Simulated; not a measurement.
# A bilayer of two GaN sheets of the honeycomb type: two sheets slid over each other, part 2 of 3

Aim: map the energy of a bilayer of two GaN sheets of the honeycomb type (4 atoms in the cell) over two coordinates, and find its wells, ridges and stiffness.

DFT PBE+D3(BJ), scalar-relativistic, plane waves, PAW. The steps go on from the part before.

### 7 Point (2/6, 4/6) of the map's two axes

Input file input.yaml:

```yaml
crystal:
  lattice:
    - [3.2065728708, 0.0, 0.0]
    - [-1.6032864354, 2.7769735652, 0.0]
    - [0.0, 0.0, 17.5]
  atoms:
    - { symbol: Ga, position: [0.3333333333, 0.6666666667, 0.2571428571] }
    - { symbol: "N", position: [0.6666666667, 0.3333333333, 0.2571428571] }
    - { symbol: Ga, position: [0.6666666667, 1.3333333333, 0.5085714286] }
    - { symbol: "N", position: [1.0, 1.0, 0.5085714286] }
basis:
  ecutwfc: 420
kpoints:
  mp_grid: { grid: [9, 9, 1] }
hamiltonian:
  xc: pbe
  pseudopotentials: { kind: paw, paw: { folder: soft_1 } }
  dispersion: d3bj
scf:
  occupations: { method: gaussian, width: 0.05 }
output:
  forces: true
  eigenvalues: true
efield:
  axis: 3
  dipole_correction: true
  ramp_width: 0.04
```

On the command line:

```bash
> dft run input.yaml --threads 1 --pin off --max-ram 3072MiB --backend cpu --events-out ev --progress --plain --runs-dir out
```

Log:

```text
Warning: RAYON_NUM_THREADS=1 ignored (pool sized by the plan → 1); use --threads N
Engine: dft, x86_64-unknown-linux-gnu
Pseudopotentials: kind: paw
Pseudopotential: Ga, paw, valence charge 13, recommended cutoff 420 eV (normal), <dir>
Pseudopotential: N, paw, valence charge 5, recommended cutoff 420 eV (normal), <dir>
Functional definition: PBE
  parameter kappa = 0.804
  parameter beta = 0.06672455060314922
  exchange = pbe_x(kappa = kappa, mu = beta*pi^2/3)
  correlation = pbe_c(beta = beta)
Crystal: 4 atoms, lattice volume = 155.830 Å³
Basis set: ecut = 420 eV, 3119 PW (Γ), exchange–correlation on 48×48×240 points (8 copies of the dense FFT grid, shifted against one another)
Bands: 22, of which v1, the nominal top of the filled ones, is band 18 counted from 1 (17 counted from 0)
Symmetry: 6 space group operations
Space group: P3m1 (ITA 156), of the structure as read, at distance tolerance 5.4e-5 Å
k-points: 12 of 81 (time reversal used)
Non-local potential: Ga, projectors of the file, l = 0: 2, l = 1: 2, l = 2: 3, l = 3: 1
Non-local potential: N, projectors of the file, l = 0: 2, l = 1: 2, l = 2: 1
PAW form: soft (Blöchl's): semilocal exchange-correlation on the pseudo side does not see the compensation charge
PAW one-centre angular grid: Ga, 590 points (default); XC on 64 Gauss nodes
PAW one-centre angular grid: N, 110 points (default); XC on 64 Gauss nodes
Initial density: superposition of atomic densities (neutral atoms: chi_scale 0, normalization atom)
Initial wavefunctions: pseudopotential atomic-orbital guess
Functional: x = pbe(κ = 0.804, μ = 0.2195149727645171), c = pbe(β = 0.06672455060314922)
SCF iter   1: F=—  HF=-8340.424793 eV  |F-HF|=—  |Δ(HF+E_count)|=         —  Δρ=1.00e-1  dr2=2.02e1  ethr=3.10e-3  p=-0.000 e·Å  D=-1.96e-6 V/Å  ΔV_dip=0.00 eV  dr2_dipole=4.18e-7  V_vac-E_F(+/−)=8.46/8.46 eV  ⟨swp⟩=6.4  Hψ=1272  notcnv=0
efield: sawtooth ramp at fractional position 0.8629 (placed from the atoms, in the widest stretch of the axis that holds none; the zero of the levels goes with the place), width 0.0400; the density the first Hamiltonian is built on has a dipole p = -0.000 e·Å; the dipole correction subtracts the counter field D = -1.96e-6 V/Å, which shifts the + side's vacuum level by +0.00 eV against the − side's; the planar-averaged density in the ramp window peaks in size at 8.5e-6 e/Å³
preconditioner: auto → none  [insulator: Δε(μ)=4.053 eV  Ē_g=15.148 eV  σ=0.050 eV  W_gap=1.00  n_scr=10 (ndim 8)  ℏωp=17.8 eV  f_vac=0.518  D(μ)=0.00/eV (n_scr^D=0)  ε∞_Penn≈2.4]
SCF iter   2: F=—  HF=-8336.918557 eV  |F-HF|=—  |Δ(HF+E_count)|=    3.51e0  Δρ=7.66e-2  dr2=7.98e0  ethr=3.10e-3  p=-0.000 e·Å  D=-4.95e-4 V/Å  ΔV_dip=0.01 eV  dr2_dipole=5.48e-5  V_vac-E_F(+/−)=3.47/3.47 eV  ⟨swp⟩=4.0  Hψ=783  notcnv=0
SCF iter   3: F=—  HF=-8334.908130 eV  |F-HF|=—  |Δ(HF+E_count)|=    2.01e0  Δρ=1.59e-2  dr2=2.24e-1  ethr=3.10e-3  p=-0.003 e·Å  D=-3.36e-3 V/Å  ΔV_dip=0.06 eV  dr2_dipole=1.97e-5  V_vac-E_F(+/−)=5.02/4.97 eV  ⟨swp⟩=2.9  Hψ=650  notcnv=0
SCF iter   4: F=—  HF=-8334.917014 eV  |F-HF|=—  |Δ(HF+E_count)|=   8.88e-3  Δρ=6.03e-3  dr2=5.46e-2  ethr=6.23e-4  p=0.010 e·Å  D=1.16e-2 V/Å  ΔV_dip=-0.20 eV  dr2_dipole=9.28e-4  V_vac-E_F(+/−)=3.86/4.06 eV  ⟨swp⟩=3.1  Hψ=545  notcnv=0
SCF iter   5: F=—  HF=-8334.890319 eV  |F-HF|=—  |Δ(HF+E_count)|=   2.67e-2  Δρ=2.13e-3  dr2=8.57e-3  ethr=1.52e-4  p=-0.004 e·Å  D=-4.49e-3 V/Å  ΔV_dip=0.08 eV  dr2_dipole=2.94e-5  V_vac-E_F(+/−)=4.21/4.14 eV  ⟨swp⟩=2.9  Hψ=531  notcnv=0
SCF iter   6: F=—  HF=-8334.888209 eV  |F-HF|=—  |Δ(HF+E_count)|=   2.11e-3  Δρ=1.10e-3  dr2=1.89e-3  ethr=2.38e-5  p=-0.001 e·Å  D=-1.38e-3 V/Å  ΔV_dip=0.02 eV  dr2_dipole=3.93e-6  V_vac-E_F(+/−)=4.26/4.24 eV  ⟨swp⟩=1.4  Hψ=295  notcnv=0
SCF iter   7: F=—  HF=-8334.887885 eV  |F-HF|=—  |Δ(HF+E_count)|=   3.24e-4  Δρ=4.72e-4  dr2=8.64e-4  ethr=5.24e-6  p=-0.007 e·Å  D=-7.76e-3 V/Å  ΔV_dip=0.14 eV  dr2_dipole=1.37e-4  V_vac-E_F(+/−)=4.42/4.28 eV  ⟨swp⟩=2.5  Hψ=397  notcnv=0
SCF iter   8: F=—  HF=-8334.887603 eV  |F-HF|=—  |Δ(HF+E_count)|=   2.83e-4  Δρ=6.08e-5  dr2=4.21e-6  ethr=2.40e-6  p=-0.002 e·Å  D=-2.34e-3 V/Å  ΔV_dip=0.04 eV  dr2_dipole=5.03e-7  V_vac-E_F(+/−)=4.35/4.31 eV  ⟨swp⟩=2.0  Hψ=458  notcnv=0
SCF iter   9: F=—  HF=-8334.887542 eV  |F-HF|=—  |Δ(HF+E_count)|=   6.08e-5  Δρ=2.67e-5  dr2=2.30e-6  ethr=1.17e-8  p=-0.002 e·Å  D=-2.82e-3 V/Å  ΔV_dip=0.05 eV  dr2_dipole=2.85e-7  V_vac-E_F(+/−)=4.35/4.30 eV  ⟨swp⟩=2.0  Hψ=510  notcnv=0
SCF iter  10: F=-8334.887541 eV  HF=-8334.887541 eV  |F-HF|=1.67e-8  |Δ(HF+E_count)|=   5.28e-7  Δρ=6.79e-6  dr2=9.64e-8  ethr=2.78e-10  p=-0.002 e·Å  D=-2.58e-3 V/Å  ΔV_dip=0.05 eV  dr2_dipole=2.69e-11  V_vac-E_F(+/−)=4.35/4.30 eV  ⟨swp⟩=5.1  Hψ=1421  notcnv=0
SCF 1 converged in 10 iterations: F = -8334.887541 eV  dr2 = 9.64e-8
SCF converged after 10 iterations
Free energy (F): -8334.887541 eV
Harris-Foulkes:  -8334.887541 eV  (|F-HF|=1.67e-8)
Internal energy: -8334.887541 eV  (E = F + TS)
E sigma→0 (E₀):  -8334.887541 eV
Fermi energy:    -0.044448 eV
Dipole field:    D = -0.002573 V/Å  (p = -0.002216 e·Å, saw-weighted, corrected)
Work function:   Φ+ = 4.3463 eV   Φ− = 4.3013 eV
Levels:          The Fermi level and band energies are counted from a zero that moves with the ramp; work functions are not
--- Per-component energies (eV) ---
  E_band       = -384.340384
  E_kinetic    = 476.864824
  E_local      = -16376.697460  (includes V_loc(G=0)·N_el)
  E_nonlocal   = -111.935960
  E_hartree    = 8375.133019
  E_xc         = -242.554234
  E_vxc        = -258.644061  (∫ρ·V_xc dr)
  E_paw        = -4244.653713  (= ΣΔE_a)
  E_vpaw       = -864.180347  (= ΣTr[D̂ρ^β])
  E_aug_tail   = 0.001327  (compensation charges beyond the density's cutoff)
  E_efield     = 0.000003  (sawtooth field / dipole correction)
  E_vefield    = 0.000006  (∫n·V_field dr)
  E_ewald      = 3789.405662
  E_disp       = -0.451009  (pairwise vdW)
  E_smearing   = -0.000000  (= −TS)
  E_closure    = -0.000000  (closes the sum)
  Σ components = -8334.887541   (vs F -8334.887541, Δ=0.00e0)
--- Forces (eV/Å), atoms counted from 1 ---
  atom   1  Ga     0.00000000     0.00000000     0.06913380
  atom   2  N      0.00000000     0.00000000     0.01643094
  atom   3  Ga     0.00000000     0.00000000    -0.07385415
  atom   4  N      0.00000000     0.00000000    -0.01175854
  max |Σ_I F_I| component: 4.79e-5 eV/Å
--- Band table (eV; the first three rows and the last of 12) ---
  k-point 0: bands = ["-16.3205", "-16.2767", "-14.4233", "-14.4233", "-14.3800", "-14.3800", "-14.1704", "-14.1704", "-14.1266", "-14.1266", "-13.4881", "-13.4381", "-3.8210", "-3.3788", "-1.3192", "-1.3192", "-1.2758", "-1.2758", "0.9039", "1.5937", "3.7771", "4.1706"]
  k-point 1: bands = ["-16.2290", "-16.1852", "-14.4276", "-14.3889", "-14.3842", "-14.3456", "-14.1853", "-14.1726", "-14.1414", "-14.1287", "-13.4212", "-13.3716", "-3.6220", "-3.1936", "-2.3266", "-2.2717", "-1.5651", "-1.5216", "1.6248", "2.3141", "3.9627", "4.4453"]
  k-point 2: bands = ["-16.0117", "-15.9681", "-14.4203", "-14.3767", "-14.2996", "-14.2563", "-14.2221", "-14.1783", "-14.1780", "-14.1341", "-13.2029", "-13.1545", "-4.0963", "-4.0450", "-3.0493", "-2.6631", "-2.1347", "-2.0910", "2.6561", "3.3261", "4.2722", "5.0288"]
  k-point 11: bands = ["-15.6012", "-15.5577", "-14.3865", "-14.3423", "-14.2745", "-14.2307", "-14.2227", "-14.1789", "-14.1191", "-14.0758", "-11.9479", "-11.9044", "-6.5853", "-6.5422", "-5.2876", "-5.2469", "-1.0416", "-0.9937", "4.0043", "4.0847", "6.2999", "6.4133"]
```

It took 3.1 s on 1 thread of Intel Xeon 6975P-C (Granite Rapids), shared host; peak memory 0.4 GiB.

This gives gap on the mesh 1.90 eV; ionisation potential 5.30 eV (top face), 5.25 eV (bottom face); electron affinity 3.40 eV (top face), 3.35 eV (bottom face).

### 8 Point (0/6, 1/6) of the map's two axes

Changes to input.yaml since step 7:

```diff
@@ -8,4 +8,4 @@
     - { symbol: "N", position: [0.6666666667, 0.3333333333, 0.2571428571] }
-    - { symbol: Ga, position: [0.6666666667, 1.3333333333, 0.5085714286] }
-    - { symbol: "N", position: [1.0, 1.0, 0.5085714286] }
+    - { symbol: Ga, position: [0.3333333333, 0.8333333333, 0.5085714286] }
+    - { symbol: "N", position: [0.6666666667, 0.5, 0.5085714286] }
 basis:
```

On the command line:

```bash
> dft run input.yaml --threads 1 --pin off --max-ram 3072MiB --backend cpu --events-out ev --progress --plain --runs-dir out
```

Log (excerpt; [...] marks lines left out):

```text
[...]
SCF converged after 10 iterations
Free energy (F): -8334.874606 eV
[...]
E sigma→0 (E₀):  -8334.874606 eV
Fermi energy:    -0.027389 eV
Dipole field:    D = 0.000013 V/Å  (p = 0.000011 e·Å, saw-weighted, corrected)
Work function:   Φ+ = 4.3093 eV   Φ− = 4.3095 eV
Levels:          The Fermi level and band energies are counted from a zero that moves with the ramp; work functions are not
[...]
--- Forces (eV/Å), atoms counted from 1 ---
  atom   1  Ga     0.00305545    -0.00215457     0.05243837
  atom   2  N      0.00324378    -0.00875480     0.00242449
  atom   3  Ga    -0.00033814     0.00372336    -0.05242735
  atom   4  N     -0.00596051     0.00718654    -0.00246840
[...]
--- Band table (eV; the first three rows and the last of 41) ---
[... band rows left out ...]
[...]
```

Run time: 8.2 s. Hardware: 1 thread of Intel Xeon 6975P-C (Granite Rapids), shared host; peak memory 0.47 GiB.

Read from this run: gap on the mesh 1.84 eV; ionisation potential 5.23 eV; electron affinity 3.39 eV.

### 9 Grid point (0/6, 3/6) of the map's two axes

Changes to input.yaml since step 8:

```diff
@@ -8,4 +8,4 @@
     - { symbol: "N", position: [0.6666666667, 0.3333333333, 0.2571428571] }
-    - { symbol: Ga, position: [0.3333333333, 0.8333333333, 0.5085714286] }
-    - { symbol: "N", position: [0.6666666667, 0.5, 0.5085714286] }
+    - { symbol: Ga, position: [0.3333333333, 1.1666666667, 0.5085714286] }
+    - { symbol: "N", position: [0.6666666667, 0.8333333333, 0.5085714286] }
 basis:
```

On the command line:

```bash
> dft run input.yaml --threads 1 --pin off --max-ram 3072MiB --backend cpu --events-out ev --progress --plain --runs-dir out
```

Log:

```text
Warning: RAYON_NUM_THREADS=1 ignored (pool sized by the plan → 1); use --threads N
Engine: dft, x86_64-unknown-linux-gnu
Pseudopotentials: kind: paw
Pseudopotential: Ga, paw, valence charge 13, recommended cutoff 420 eV (normal), <dir>
Pseudopotential: N, paw, valence charge 5, recommended cutoff 420 eV (normal), <dir>
Functional definition: PBE
  parameter kappa = 0.804
  parameter beta = 0.06672455060314922
  exchange = pbe_x(kappa = kappa, mu = beta*pi^2/3)
  correlation = pbe_c(beta = beta)
Crystal: 4 atoms, lattice volume = 155.830 Å³
Basis set: ecut = 420 eV, 3119 PW (Γ), exchange–correlation on 48×48×240 points (8 copies of the dense FFT grid, shifted against one another)
Bands: 22, of which v1, the nominal top of the filled ones, is band 18 counted from 1 (17 counted from 0)
Symmetry: 2 space group operations
k-points: 25 of 81 (time reversal used)
Non-local potential: Ga, projectors of the file, l = 0: 2, l = 1: 2, l = 2: 3, l = 3: 1
Non-local potential: N, projectors of the file, l = 0: 2, l = 1: 2, l = 2: 1
PAW form: soft (Blöchl's): semilocal exchange-correlation on the pseudo side does not see the compensation charge
PAW one-centre angular grid: Ga, 590 points (default); XC on 64 Gauss nodes
PAW one-centre angular grid: N, 110 points (default); XC on 64 Gauss nodes
Initial density: superposition of atomic densities (neutral atoms: chi_scale 0, normalization atom)
Initial wavefunctions: pseudopotential atomic-orbital guess
Functional: x = pbe(κ = 0.804, μ = 0.2195149727645171), c = pbe(β = 0.06672455060314922)
SCF iter   1: F=—  HF=-8340.423962 eV  |F-HF|=—  |Δ(HF+E_count)|=         —  Δρ=1.00e-1  dr2=2.02e1  ethr=3.10e-3  p=-0.000 e·Å  D=-1.96e-6 V/Å  ΔV_dip=0.00 eV  dr2_dipole=5.62e-9  V_vac-E_F(+/−)=8.45/8.45 eV  ⟨swp⟩=6.4  Hψ=2679  notcnv=0
efield: sawtooth ramp at fractional position 0.8629 (placed from the atoms, in the widest stretch of the axis that holds none; the zero of the levels goes with the place), width 0.0400; the density the first Hamiltonian is built on has a dipole p = -0.000 e·Å; the dipole correction subtracts the counter field D = -1.96e-6 V/Å, which shifts the + side's vacuum level by +0.00 eV against the − side's; the planar-averaged density in the ramp window peaks in size at 8.5e-6 e/Å³
preconditioner: auto → none  [insulator: Δε(μ)=4.041 eV  Ē_g=15.150 eV  σ=0.050 eV  W_gap=1.00  n_scr=10 (ndim 8)  ℏωp=17.8 eV  f_vac=0.518  D(μ)=0.00/eV (n_scr^D=0)  ε∞_Penn≈2.4]
SCF iter   2: F=—  HF=-8336.917125 eV  |F-HF|=—  |Δ(HF+E_count)|=    3.51e0  Δρ=7.66e-2  dr2=7.98e0  ethr=3.10e-3  p=0.000 e·Å  D=5.51e-5 V/Å  ΔV_dip=-0.00 eV  dr2_dipole=2.77e-8  V_vac-E_F(+/−)=3.46/3.46 eV  ⟨swp⟩=3.9  Hψ=1635  notcnv=0
SCF iter   3: F=—  HF=-8334.905941 eV  |F-HF|=—  |Δ(HF+E_count)|=    2.01e0  Δρ=1.59e-2  dr2=2.25e-1  ethr=3.10e-3  p=-0.000 e·Å  D=-1.39e-5 V/Å  ΔV_dip=0.00 eV  dr2_dipole=1.04e-15  V_vac-E_F(+/−)=5.00/5.00 eV  ⟨swp⟩=3.0  Hψ=1364  notcnv=0
SCF iter   4: F=—  HF=-8334.914394 eV  |F-HF|=—  |Δ(HF+E_count)|=   8.45e-3  Δρ=5.99e-3  dr2=5.27e-2  ethr=6.24e-4  p=0.000 e·Å  D=2.71e-5 V/Å  ΔV_dip=-0.00 eV  dr2_dipole=1.35e-8  V_vac-E_F(+/−)=3.98/3.98 eV  ⟨swp⟩=3.1  Hψ=1132  notcnv=0
SCF iter   5: F=—  HF=-8334.888447 eV  |F-HF|=—  |Δ(HF+E_count)|=   2.59e-2  Δρ=2.11e-3  dr2=8.39e-3  ethr=1.47e-4  p=-0.000 e·Å  D=-3.70e-5 V/Å  ΔV_dip=0.00 eV  dr2_dipole=3.74e-9  V_vac-E_F(+/−)=4.18/4.18 eV  ⟨swp⟩=2.3  Hψ=1089  notcnv=0
SCF iter   6: F=—  HF=-8334.886367 eV  |F-HF|=—  |Δ(HF+E_count)|=   2.08e-3  Δρ=1.09e-3  dr2=1.83e-3  ethr=2.33e-5  p=-0.000 e·Å  D=-7.69e-6 V/Å  ΔV_dip=0.00 eV  dr2_dipole=1.29e-11  V_vac-E_F(+/−)=4.24/4.24 eV  ⟨swp⟩=1.3  Hψ=558  notcnv=0
SCF iter   7: F=—  HF=-8334.886025 eV  |F-HF|=—  |Δ(HF+E_count)|=   3.42e-4  Δρ=3.71e-4  dr2=8.55e-4  ethr=5.07e-6  p=-0.000 e·Å  D=-3.92e-5 V/Å  ΔV_dip=0.00 eV  dr2_dipole=9.02e-9  V_vac-E_F(+/−)=4.37/4.37 eV  ⟨swp⟩=2.3  Hψ=726  notcnv=0
SCF iter   8: F=—  HF=-8334.885783 eV  |F-HF|=—  |Δ(HF+E_count)|=   2.42e-4  Δρ=5.69e-5  dr2=3.53e-6  ethr=2.38e-6  p=0.000 e·Å  D=5.36e-6 V/Å  ΔV_dip=-0.00 eV  dr2_dipole=1.42e-10  V_vac-E_F(+/−)=4.32/4.32 eV  ⟨swp⟩=3.0  Hψ=968  notcnv=0
SCF iter   9: F=—  HF=-8334.885723 eV  |F-HF|=—  |Δ(HF+E_count)|=   5.94e-5  Δρ=2.43e-5  dr2=1.33e-6  ethr=9.82e-9  p=-0.000 e·Å  D=-6.28e-6 V/Å  ΔV_dip=0.00 eV  dr2_dipole=1.65e-10  V_vac-E_F(+/−)=4.33/4.33 eV  ⟨swp⟩=2.5  Hψ=997  notcnv=0
SCF iter  10: F=-8334.885723 eV  HF=-8334.885723 eV  |F-HF|=6.08e-9  |Δ(HF+E_count)|=   2.48e-7  Δρ=3.00e-6  dr2=1.82e-8  ethr=2.78e-10  p=0.000 e·Å  D=1.05e-5 V/Å  ΔV_dip=-0.00 eV  dr2_dipole=7.77e-10  V_vac-E_F(+/−)=4.32/4.32 eV  ⟨swp⟩=4.9  Hψ=2629  notcnv=0
SCF 1 converged in 10 iterations: F = -8334.885723 eV  dr2 = 1.82e-8
SCF converged after 10 iterations
Free energy (F): -8334.885723 eV
Harris-Foulkes:  -8334.885723 eV  (|F-HF|=6.08e-9)
Internal energy: -8334.885723 eV  (E = F + TS)
E sigma→0 (E₀):  -8334.885723 eV
Fermi energy:    -0.044439 eV
Dipole field:    D = -0.000032 V/Å  (p = -0.000028 e·Å, saw-weighted, corrected)
Work function:   Φ+ = 4.3246 eV   Φ− = 4.3241 eV
Levels:          The Fermi level and band energies are counted from a zero that moves with the ramp; work functions are not
--- Per-component energies (eV) ---
  E_band       = -384.350184
  E_kinetic    = 476.867734
  E_local      = -16376.734680  (includes V_loc(G=0)·N_el)
  E_nonlocal   = -111.936250
  E_hartree    = 8375.140910
  E_xc         = -242.555450
  E_vxc        = -258.645574  (∫ρ·V_xc dr)
  E_paw        = -4244.651281  (= ΣΔE_a)
  E_vpaw       = -864.177932  (= ΣTr[D̂ρ^β])
  E_aug_tail   = 0.001333  (compensation charges beyond the density's cutoff)
  E_efield     = 0.000000  (sawtooth field / dipole correction)
  E_vefield    = 0.000000  (∫n·V_field dr)
  E_ewald      = 3789.432948
  E_disp       = -0.450988  (pairwise vdW)
  E_smearing   = -0.000000  (= −TS)
  E_closure    = 0.000000  (closes the sum)
  Σ components = -8334.885723   (vs F -8334.885723, Δ=0.00e0)
--- Forces (eV/Å), atoms counted from 1 ---
  atom   1  Ga     0.00536969     0.00310019     0.06894126
  atom   2  N     -0.00536850    -0.00309950     0.01223406
  atom   3  Ga     0.00536998     0.00310036    -0.06896163
  atom   4  N     -0.00536870    -0.00309962    -0.01213634
  max |Σ_I F_I| component: 7.73e-5 eV/Å
--- Band table (eV; the first three rows and the last of 25) ---
  k-point 0: bands = ["-16.3028", "-16.2948", "-14.4021", "-14.4020", "-14.4020", "-14.4019", "-14.1492", "-14.1489", "-14.1487", "-14.1487", "-13.4754", "-13.4517", "-3.8202", "-3.3796", "-1.3002", "-1.2990", "-1.2972", "-1.2944", "0.9025", "1.5936", "3.7774", "4.1710"]
  k-point 1: bands = ["-16.2109", "-16.2036", "-14.4063", "-14.4062", "-14.3677", "-14.3675", "-14.1639", "-14.1637", "-14.1511", "-14.1509", "-13.4083", "-13.3853", "-3.6211", "-3.1945", "-2.3149", "-2.2834", "-1.5438", "-1.5436", "1.6229", "2.3141", "3.9626", "4.4464"]
  k-point 2: bands = ["-15.9927", "-15.9875", "-14.3991", "-14.3988", "-14.2784", "-14.2783", "-14.2008", "-14.2006", "-14.1565", "-14.1564", "-13.1895", "-13.1687", "-4.0817", "-4.0595", "-3.0478", "-2.6644", "-2.1133", "-2.1131", "2.6527", "3.3245", "4.2767", "5.0319"]
  k-point 24: bands = ["-15.6492", "-15.6468", "-14.3293", "-14.3276", "-14.2673", "-14.2655", "-14.1751", "-14.1746", "-14.0932", "-14.0930", "-12.2146", "-12.2059", "-7.0228", "-6.9713", "-3.6445", "-3.6338", "-1.3758", "-1.1960", "3.4138", "4.2586", "4.7432", "5.0757"]
```

Run time: 5.8 s. Hardware: 1 thread of Intel Xeon 6975P-C (Granite Rapids), shared host; peak memory 0.43 GiB.

This gives gap on the mesh 1.89 eV; ionisation potential 5.27 eV; electron affinity 3.38 eV.

[end of part 2 of 3]
